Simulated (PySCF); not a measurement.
# GaH₅SSi: NMR shifts at several levels of theory, part 2 of 2

PySCF 2.14.0. Atoms count from 0.

## Step 10: Shielding tensors: LC-wPBE/pcSseg-2

What the job is given:

```
{"job": {"kind": "nmr", "xc": "LC-wPBE", "basis": "pcSseg-2", "pop": false}, "charge": 0, "multiplicity": 1}
Si     1.428061    -0.166123     0.182773
S     -0.078119     1.265113     0.746573
Ga    -1.856903     0.309312    -0.150934
H      1.476918    -0.354953    -1.297659
H      2.735539     0.377299     0.651343
H      1.186582    -1.491339     0.827114
H     -1.647796    -1.057871    -0.882953
H     -3.192188     1.096252     0.025321
```

Method: GIAO LC-wPBE/pcSseg-2 NMR shielding, non-relativistic, gas phase.

The program printed:

```text
coarse grid: 32504 points
cycle   1  E = -2615.1103485402  dE = -6.943e-01  |g| = 1.203e+00  |ddm| = 2.066e+00
cycle   2  E = -2615.0874365288  dE =  2.291e-02  |g| = 1.443e+00  |ddm| = 7.744e-01
cycle   3  E = -2615.2131390042  dE = -1.257e-01  |g| = 9.917e-02  |ddm| = 3.702e-01
cycle   4  E = -2615.2142257759  dE = -1.087e-03  |g| = 3.065e-02  |ddm| = 7.874e-02
cycle   5  E = -2615.2144443409  dE = -2.186e-04  |g| = 6.456e-03  |ddm| = 2.946e-02
cycle   6  E = -2615.2144660834  dE = -2.174e-05  |g| = 1.652e-03  |ddm| = 1.338e-02
cycle   7  E = -2615.2144672253  dE = -1.142e-06  |g| = 3.917e-04  |ddm| = 2.925e-03
final grid: 63824 points
cycle   8  E = -2615.2144876325  dE = -1.382e-07  |g| = 3.309e-04  |ddm| = 1.104e-03
cycle   9  E = -2615.2144876501  dE = -1.756e-08  |g| = 3.498e-04  |ddm| = 4.429e-04
cycle  10  E = -2615.2144876607  dE = -1.063e-08  |g| = 7.276e-05  |ddm| = 1.340e-04
cycle  11  E = -2615.2144876622  dE = -1.492e-09  |g| = 2.766e-05  |ddm| = 7.779e-05
cycle  12  E = -2615.2144876524  dE =  9.813e-09  |g| = 4.207e-06  |ddm| = 8.507e-05
cycle  13  E = -2615.2144876524  dE = -1.364e-11  |g| = 1.530e-06  |ddm| = 9.275e-06
converged SCF energy = -2615.2144876524

GIAO shielding tensors (ppm)
atom      isotropic    diamagn.    paramagn.     s11        s22        s33       span
  0 Si     397.501     877.244    -479.743    371.519    373.096    447.887     76.368
  1 S      716.386    1057.955    -341.569    442.496    819.874    886.790    444.294
  2 Ga    1180.111    2639.135   -1459.024   1085.540   1101.819   1352.975    267.436
  3 H       26.669      28.937      -2.268     23.008     24.849     32.150      9.143
  4 H       26.584      27.988      -1.405     22.926     24.456     32.369      9.442
  5 H       26.656      28.819      -2.163     23.022     24.706     32.242      9.220
  6 H       25.251      28.805      -3.554     20.199     21.007     34.548     14.349
  7 H       25.352      27.832      -2.480     19.892     20.358     35.807     15.916
```

Wall time 30 s (1 thread of Arm Neoverse V2, shared host); peak memory 0.98 GiB.

This run: δ Si0 -50.8, S1 -216, Ga2 531, H6 6.02, H3 4.68 ppm (means over like atoms).

## Step 11: Nuclear shieldings: PBE0/6-31G

The job, as its differences from that of step 10:

```diff
@@ -1,2 +1,2 @@
-{"job": {"kind": "nmr", "xc": "LC-wPBE", "basis": "pcSseg-2", "pop": false}, "charge": 0, "multiplicity": 1}
+{"job": {"kind": "nmr", "xc": "PBE0", "basis": "6-31G", "pop": true}, "charge": 0, "multiplicity": 1}
 Si     1.428061    -0.166123     0.182773
```

Level: GIAO PBE0/6-31G NMR shielding, non-relativistic, gas phase.

The program printed:

```text
coarse grid: 32504 points
cycle   1  E = -2614.5782886493  dE = -4.901e-01  |g| = 2.699e-01  |ddm| = 2.574e+00
cycle   2  E = -2614.5513059056  dE =  2.698e-02  |g| = 3.944e-01  |ddm| = 1.168e+00
cycle   3  E = -2614.6107563285  dE = -5.945e-02  |g| = 2.720e-02  |ddm| = 6.769e-01
cycle   4  E = -2614.6110277964  dE = -2.715e-04  |g| = 7.924e-03  |ddm| = 5.866e-02
cycle   5  E = -2614.6110490097  dE = -2.121e-05  |g| = 1.722e-03  |ddm| = 1.404e-02
cycle   6  E = -2614.6110498509  dE = -8.412e-07  |g| = 5.286e-04  |ddm| = 3.300e-03
final grid: 63824 points
cycle   7  E = -2614.6110224446  dE = -5.440e-09  |g| = 5.377e-04  |ddm| = 1.206e-03
cycle   8  E = -2614.6110224265  dE =  1.815e-08  |g| = 5.776e-04  |ddm| = 1.156e-03
cycle   9  E = -2614.6110224953  dE = -6.886e-08  |g| = 5.486e-05  |ddm| = 7.029e-04
cycle  10  E = -2614.6110224963  dE = -1.006e-09  |g| = 4.987e-06  |ddm| = 8.719e-05
cycle  11  E = -2614.6110224963  dE = -2.592e-11  |g| = 8.197e-07  |ddm| = 8.503e-06
converged SCF energy = -2614.6110224963

GIAO shielding tensors (ppm)
atom      isotropic    diamagn.    paramagn.     s11        s22        s33       span
  0 Si     470.876     880.772    -409.896    442.509    445.729    524.390     81.881
  1 S      716.384    1058.202    -341.818    345.767    847.700    955.687    609.920
  2 Ga    1578.981    2635.760   -1056.779   1521.794   1559.373   1655.775    133.980
  3 H       28.217      29.317      -1.100     24.191     26.369     34.092      9.901
  4 H       28.083      28.951      -0.869     23.919     25.657     34.672     10.752
  5 H       28.173      29.231      -1.059     24.210     26.157     34.151      9.940
  6 H       25.646      28.914      -3.268     20.983     21.606     34.349     13.366
  7 H       25.493      28.248      -2.755     19.342     21.212     35.924     16.583
```

It took 4.3 s on 1 thread of Arm Neoverse V2, shared host; peak memory 0.53 GiB.

In short: δ Si0 -26.1, S1 -176, Ga2 464, H6 7.04, H3 4.45 ppm (means over like atoms).

## Step 12: Run by run: NMR shifts

Shifts (ppm), means over like atoms, with basis size and wall time:

| run | H6 | H3 | Si0 | S1 | Ga2 | functions | time |
| --- | --- | --- | --- | --- | --- | --- | --- |
| PBE0/pcSseg-2 | 6.28 | 4.87 | -51.1 | -164 | 522 | 219 | 16 s |
| mPW1PW91/pcSseg-2 | 6.27 | 4.84 | -50.6 | -164 | 519 | 219 | 17 s |
| WP04/pcSseg-2 | 5.52 | 4.21 | -45.2 | -164 | 451 | 219 | 17 s |
| B97-2/pcSseg-2 | 6.19 | 4.78 | -49.9 | -161 | 507 | 219 | 17 s |
| BHandHLYP/pcSseg-2 | 5.95 | 4.65 | -50.0 | -181 | 489 | 219 | 18 s |
| CAM-B3LYP/pcSseg-2 | 6.26 | 4.77 | -52.6 | -156 | 553 | 219 | 25 s |
| wB97X-D/pcSseg-2 | 6.23 | 4.80 | -50.9 | -169 | 542 | 219 | 24 s |
| LC-wPBE/pcSseg-2 | 6.02 | 4.68 | -50.8 | -216 | 531 | 219 | 30 s |
| PBE0/6-31G | 7.04 | 4.45 | -26.1 | -176 | 464 | 63 | 4.3 s |

## Step 13: Outcome

What follows sums up all 2 parts.

```
                                                              quantity                 value
                                  rotational constants (main isotopes)  9.21, 1.88, 1.59 GHz
1H shifts against TMS (PBE0/pcSseg-2, means over atoms taken as alike)        6.28, 4.87 ppm
                               29Si shifts against TMS (PBE0/pcSseg-2)             -51.1 ppm
                                33S shifts against CS2 (PBE0/pcSseg-2)              -164 ppm
                             71Ga shifts against GaH4- (PBE0/pcSseg-2)               522 ppm
                                             range of the shift of Ga2        451 to 553 ppm
```

Single values in the summary come from the first run of each kind that ended normally (PBE0/pcSseg-2), which need not be the best level. Over 5 steps the energy fell by 0.148 eV; of the close pairs, Si0–H4 changed most, 1.437 to 1.491 Å. No frequency check was run at this level, so the end point may be a saddle. At PBE0/pcSseg-2: The largest span, 488 ppm, is at S1, where the paramagnetic term is -391 ppm. Across the 9 runs the shift of Ga2 moves most, between 451 (WP04/pcSseg-2) and 553 ppm (CAM-B3LYP/pcSseg-2). Part of that comes from the computed reference. Spin-orbit coupling is left out, which matters for shieldings and couplings at and beside the heavy atoms.
